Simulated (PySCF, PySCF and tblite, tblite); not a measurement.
# C8H9NO: a path driven as rotation about a bond, and NMR exchange

Aim: the barrier and rate of rotation about a bond in C8H9NO (`C/N=C/c1ccccc1O`), and what it does to NMR lines.

Computed with tblite 0.8.0 (tight binding) and PySCF 2.14.0 (DFT, with response routines of our own); each step states its level. Atoms count from 0 throughout.

### Step 1. The starting structure

19 atoms, charge 0, multiplicity 1; geometry from: force field or distance geometry start.

Bonds of the start (Å): C0–H10 1.09, C0–H11 1.09, C0–H12 1.10, C0–N1 1.48, C2–C3 1.49, C2–H13 1.10, C3–C4 1.41, C3–C8 1.39, C4–C5 1.40, C4–H14 1.08, C5–C6 1.40, C5–H15 1.09, C6–C7 1.40, C6–H16 1.09, C7–C8 1.39, C7–H17 1.08, C8–O9 1.36, N1–C2 1.29, O9–H18 0.99.

### Step 2. GFN2-xTB relaxation, start minimum

The job: settings as JSON, then the geometry in Å.

```
{"job": {"xc": "GFN2-xTB", "basis": "xTB", "kind": "relax"}, "charge": 0, "multiplicity": 1}
C      3.416700    -0.241600    -0.341500
N      2.047500     0.315900    -0.328200
C      1.163100    -0.585700    -0.055200
C     -0.279500    -0.222800     0.001000
C     -1.200100    -1.246200     0.302500
C     -2.566700    -0.945400     0.364000
C     -3.003100     0.365500     0.150300
C     -2.080400     1.379700    -0.126500
C     -0.723600     1.075100    -0.201400
O      0.113800     2.114600    -0.481100
H      3.511100    -1.004900    -1.119500
H      4.111500     0.562400    -0.563100
H      3.675900    -0.660700     0.642000
H      1.424600    -1.640600     0.119400
H     -0.874100    -2.258000     0.464900
H     -3.283900    -1.728400     0.600500
H     -4.063400     0.598200     0.213200
H     -2.428700     2.387800    -0.296700
H      1.029500     1.744300    -0.493600
```

On the command line:

```
$ OMP_NUM_THREADS=1 python ens_run.py task.json out
```

This one command runs the whole study; its stages follow in the order run.

What it wrote:

```text
step      E/eV     max force
  0    -780.35379    2.267
  1    -780.47511    1.103
  2    -780.50505    0.469
  3    -780.51636    0.260
  4    -780.52217    0.273
  5    -780.52691    0.253
  6    -780.53070    0.177
  7    -780.53436    0.140
  8    -780.53694    0.156
  9    -780.53908    0.165
 10    -780.54072    0.124
 11    -780.54202    0.089
 12    -780.54307    0.087
 13    -780.54390    0.065
 14    -780.54453    0.064
 15    -780.54513    0.058
 16    -780.54585    0.070
 17    -780.54677    0.083
 18    -780.54786    0.087
 19    -780.54905    0.104
 20    -780.55027    0.105
 21    -780.55139    0.093
 22    -780.55231    0.077
 23    -780.55300    0.059
 24    -780.55350    0.054
 25    -780.55384    0.044
 26    -780.55402    0.030
 27    -780.55410    0.021
 28    -780.55416    0.020
 29    -780.55422    0.021
 30    -780.55427    0.017
 31    -780.55430    0.011
 32    -780.55431    0.008
 33    -780.55433    0.008
 34    -780.55434    0.006
 35    -780.55434    0.005
 36    -780.55435    0.006
 37    -780.55435    0.007
 38    -780.55435    0.005
 39    -780.55436    0.002
 40    -780.47730    1.238
 41    -780.53640    0.745
 42    -780.56202    0.254
 43    -780.56561    0.186
 44    -780.56738    0.128
 45    -780.56826    0.081
 46    -780.56850    0.052
 47    -780.56865    0.034
 48    -780.56884    0.047
 49    -780.56907    0.058
 50    -780.56936    0.055
 51    -780.56981    0.064
 52    -780.57047    0.066
 53    -780.57141    0.086
 54    -780.57264    0.100
 55    -780.57426    0.117
 56    -780.57649    0.139
 57    -780.57934    0.147
 58    -780.58252    0.120
 59    -780.58572    0.161
 60    -780.58854    0.164
 61    -780.57885    0.531
 62    -780.59256    0.146
 63    -780.59447    0.131
 64    -780.59724    0.208
 65    -780.59933    0.090
 66    -780.60014    0.092
 67    -780.60237    0.107
 68    -780.60346    0.084
 69    -780.60445    0.066
 70    -780.60496    0.071
 71    -780.60568    0.083
 72    -780.60627    0.081
 73    -780.60702    0.065
 74    -780.60779    0.075
 75    -780.60868    0.084
 76    -780.60959    0.083
 77    -780.61054    0.091
 78    -780.61160    0.094
 79    -780.61295    0.094
 80    -780.61447    0.091
 81    -780.61545    0.134
 82    -780.61592    0.158
 83    -780.61704    0.055
 84    -780.61755    0.041
 85    -780.61826    0.052
 86    -780.61861    0.050
 87    -780.61894    0.038
 88    -780.61916    0.035
 89    -780.61937    0.033
 90    -780.61955    0.032
 91    -780.61972    0.034
 92    -780.61986    0.025
 93    -780.61998    0.030
 94    -780.62008    0.028
 95    -780.62017    0.025
 96    -780.62024    0.022
 97    -780.62030    0.023
 98    -780.62036    0.022
 99    -780.62041    0.013
100    -780.62044    0.012
101    -780.62046    0.010
102    -780.62047    0.011
103    -780.62049    0.008
104    -780.62050    0.007
105    -780.62051    0.006
106    -780.62052    0.006
107    -780.62052    0.006
108    -780.62053    0.005
109    -780.62053    0.005
110    -780.62053    0.006
111    -780.62054    0.006
112    -780.62054    0.005
113    -780.62055    0.005
114    -780.62056    0.006
115    -780.62057    0.008
116    -780.62058    0.008
117    -780.62059    0.006
118    -780.62060    0.006
119    -780.62061    0.007
120    -780.62062    0.008
121    -780.62063    0.008
122    -780.62064    0.006
123    -780.62065    0.005
124    -780.62065    0.004
125    -780.62065    0.003
126    -780.62066    0.003
```

Relaxing gained 0.267 eV and moved the atoms by 0.40 Å on average (rms).

### Step 3. Relaxed scan, rotation

The job: settings as JSON, then the geometry in Å.

```
{"job": {"xc": "GFN2-xTB", "basis": "xTB", "coordinate": [["t", [4, 3, 2, 1], 0.25], ["t", [4, 3, 2, 13], 0.25], ["t", [8, 3, 2, 1], 0.25], ["t", [8, 3, 2, 13], 0.25]], "kind": "drive"}, "charge": 0, "multiplicity": 1}
C      3.399665    -0.187598    -0.358350
N      2.027057     0.200953    -0.322231
C      1.120678    -0.627367    -0.000351
C     -0.278233    -0.264656     0.045203
C     -1.231443    -1.220201     0.407459
C     -2.571299    -0.905721     0.458247
C     -2.985031     0.383803     0.145038
C     -2.065659     1.345892    -0.214198
C     -0.704407     1.042531    -0.271309
O      0.155062     2.003451    -0.625435
H      3.780852    -0.013661    -1.366262
H      3.957972     0.456505     0.323389
H      3.561144    -1.237963    -0.083280
H      1.356610    -1.669213     0.261148
H     -0.898820    -2.220059     0.649390
H     -3.295514    -1.655032     0.738851
H     -4.034359     0.635956     0.183010
H     -2.372599     2.350590    -0.459129
H      1.064108     1.611301    -0.611449
```

What it wrote:

```text
point  coordinate     E/eV
  0    -75.500     -780.58749
  1    -60.900     -780.50794
  2    -46.200     -780.38267
  3    -31.000     -780.25484
  4    -15.600     -780.15999
  5     -0.200     -780.11258
  6     15.300     -780.11303
  7     30.500     -780.14976
  8     45.500     -780.20138
  9     60.300     -780.24429
 10     75.200     -780.26658
 11     90.100     -780.27197
```

The highest point is number 5, 11.0 kcal/mol above the first.

### Step 4. Nudged elastic band, leg 1

The job, as its differences from that of step 3:

```diff
@@ -1,2 +1,2 @@
-{"job": {"xc": "GFN2-xTB", "basis": "xTB", "coordinate": [["t", [4, 3, 2, 1], 0.25], ["t", [4, 3, 2, 13], 0.25], ["t", [8, 3, 2, 1], 0.25], ["t", [8, 3, 2, 13], 0.25]], "kind": "drive"}, "charge": 0, "multiplicity": 1}
+{"job": {"xc": "GFN2-xTB", "basis": "xTB", "kind": "neb"}, "charge": 0, "multiplicity": 1}
 C      3.399665    -0.187598    -0.358350
```

What it wrote:

```text
image   E - E0 / eV
  0       0.0000
  1       0.0774
  2       0.3256
  3       0.5090
  4       0.4597
  5       0.3715
  6       0.3474
```

The highest point is number 3, 11.7 kcal/mol above the first.

### Step 5. Saddle search, leg 1

The job: settings as JSON, then the geometry in Å.

```
{"job": {"xc": "GFN2-xTB", "basis": "xTB", "kind": "saddle"}, "charge": 0, "multiplicity": 1}
C      3.426438    -0.432214     0.146449
N      2.069239    -0.098953     0.432399
C      1.145510    -0.457221    -0.337402
C     -0.273776    -0.151661    -0.058480
C     -1.048820    -1.039031     0.676226
C     -2.391332    -0.789256     0.893331
C     -2.972682     0.352686     0.367232
C     -2.212680     1.250846    -0.356087
C     -0.859608     1.010284    -0.566168
O     -0.144397     1.925880    -1.274771
H      4.005400     0.491667     0.116099
H      3.808351    -1.032881     0.972787
H      3.556397    -0.983156    -0.796553
H      1.334126    -1.024249    -1.268965
H     -0.586831    -1.929408     1.076744
H     -2.981707    -1.484801     1.469667
H     -4.022838     0.547824     0.524875
H     -2.643226     2.149589    -0.768080
H      0.792435     1.694054    -1.249301
```

What it wrote:

```text
step      E/eV     max force
  0    -780.11166   0.0331
  1    -780.10735   0.1578
  2    -780.11059   0.0391
  3    -780.10902   0.0216
  4    -780.10782   0.1018
  5    -780.10831   0.0317
  6    -780.10804   0.0102
  7    -780.10781   0.0270
  8    -780.10792   0.0042
  9    -780.10782   0.0088
 10    -780.10781   0.0030
lowest wavenumbers (cm-1): -117.1 94.8 113.1 193.7 198.0 299.2
```

Point group C1; 1 imaginary mode, 117i cm⁻¹, carried by N1, H13, C2. Steps downhill from it reached both ends.

### Step 6. Shieldings, start: PBE0/pcSseg-1 in tetrahydrofuran

The job: settings as JSON, then the geometry in Å.

```
{"job": {"kind": "nmr", "xc": "PBE0", "basis": "pcSseg-1", "solvent": "tetrahydrofuran", "pop": false}, "charge": 0, "multiplicity": 1}
C      3.399665    -0.187598    -0.358350
N      2.027057     0.200953    -0.322231
C      1.120678    -0.627367    -0.000351
C     -0.278233    -0.264656     0.045203
C     -1.231443    -1.220201     0.407459
C     -2.571299    -0.905721     0.458247
C     -2.985031     0.383803     0.145038
C     -2.065659     1.345892    -0.214198
C     -0.704407     1.042531    -0.271309
O      0.155062     2.003451    -0.625435
H      3.780852    -0.013661    -1.366262
H      3.957972     0.456505     0.323389
H      3.561144    -1.237963    -0.083280
H      1.356610    -1.669213     0.261148
H     -0.898820    -2.220059     0.649390
H     -3.295514    -1.655032     0.738851
H     -4.034359     0.635956     0.183010
H     -2.372599     2.350590    -0.459129
H      1.064108     1.611301    -0.611449
```

What it wrote:

```text
coarse grid: 16416 points
cycle   1  E = -439.5447310678  dE =  1.827e+00  |g| = 6.196e-01  |ddm| = 4.332e+00
cycle   2  E = -439.4915863116  dE =  5.314e-02  |g| = 8.389e-01  |ddm| = 1.330e+00
cycle   3  E = -439.6194696492  dE = -1.279e-01  |g| = 1.167e-01  |ddm| = 8.206e-01
cycle   4  E = -439.6223667765  dE = -2.897e-03  |g| = 3.481e-02  |ddm| = 1.420e-01
cycle   5  E = -439.6226230628  dE = -2.563e-04  |g| = 1.313e-02  |ddm| = 4.155e-02
cycle   6  E = -439.6226579204  dE = -3.486e-05  |g| = 4.600e-03  |ddm| = 1.325e-02
cycle   7  E = -439.6226620901  dE = -4.170e-06  |g| = 1.285e-03  |ddm| = 4.060e-03
final grid: 160216 points
cycle   8  E = -439.6882647179  dE = -4.047e-05  |g| = 1.072e-02  |ddm| = 5.216e-02
cycle   9  E = -439.6882374650  dE =  2.725e-05  |g| = 1.615e-02  |ddm| = 2.375e-02
cycle  10  E = -439.6882892454  dE = -5.178e-05  |g| = 1.928e-03  |ddm| = 1.448e-02
cycle  11  E = -439.6882900298  dE = -7.844e-07  |g| = 3.690e-04  |ddm| = 1.759e-03
cycle  12  E = -439.6882900506  dE = -2.077e-08  |g| = 1.933e-04  |ddm| = 4.670e-04
cycle  13  E = -439.6882900584  dE = -7.777e-09  |g| = 3.033e-05  |ddm| = 1.628e-04
cycle  14  E = -439.6882900585  dE = -1.689e-10  |g| = 1.189e-05  |ddm| = 3.520e-05
converged SCF energy = -439.6882900585

GIAO shielding tensors (ppm)
atom      isotropic    diamagn.    paramagn.     s11        s22        s33       span
  0 C      137.723     243.692    -105.968    112.436    121.448    179.286     66.849
  1 N      -58.226     333.520    -391.747   -361.837    -65.005    252.162    614.000
  2 C       14.482     251.450    -236.969    -75.457     27.210     91.692    167.149
  3 C       64.593     264.849    -200.256     -3.209     21.961    175.028    178.238
  4 C       48.312     249.260    -200.947    -54.218     30.585    168.569    222.787
  5 C       63.878     253.847    -189.969    -39.818     51.981    179.471    219.289
  6 C       48.377     254.147    -205.770    -61.902     29.522    177.511    239.414
  7 C       64.965     253.464    -188.499    -21.764     52.061    164.598    186.362
  8 C       17.983     246.996    -229.013    -59.459     -3.947    117.355    176.815
  9 O      196.802     395.457    -198.656    104.079    190.599    295.727    191.649
 10 H       27.571      27.174       0.397     24.067     26.312     32.333      8.266
 11 H       27.568      27.284       0.284     24.056     26.322     32.325      8.268
 12 H       28.278      27.735       0.543     25.558     26.908     32.368      6.811
 13 H       23.051      33.222     -10.171     20.704     22.484     25.964      5.260
 14 H       23.993      32.598      -8.604     20.750     23.801     27.429      6.679
 15 H       24.422      29.896      -5.474     21.038     25.531     26.696      5.658
 16 H       23.916      28.936      -5.021     20.705     24.489     26.553      5.848
 17 H       24.385      30.175      -5.790     20.834     24.580     27.742      6.908
 18 H       18.491      33.421     -14.930      2.721     17.029     35.725     33.003
```

It took 36 s on 1 thread of Arm Neoverse V1, shared host; peak memory 1.1 GiB.

Key values: HOMO -6.51 eV, LUMO -1.33 eV; dipole 3.42 D.

[end of part 1 of 2]
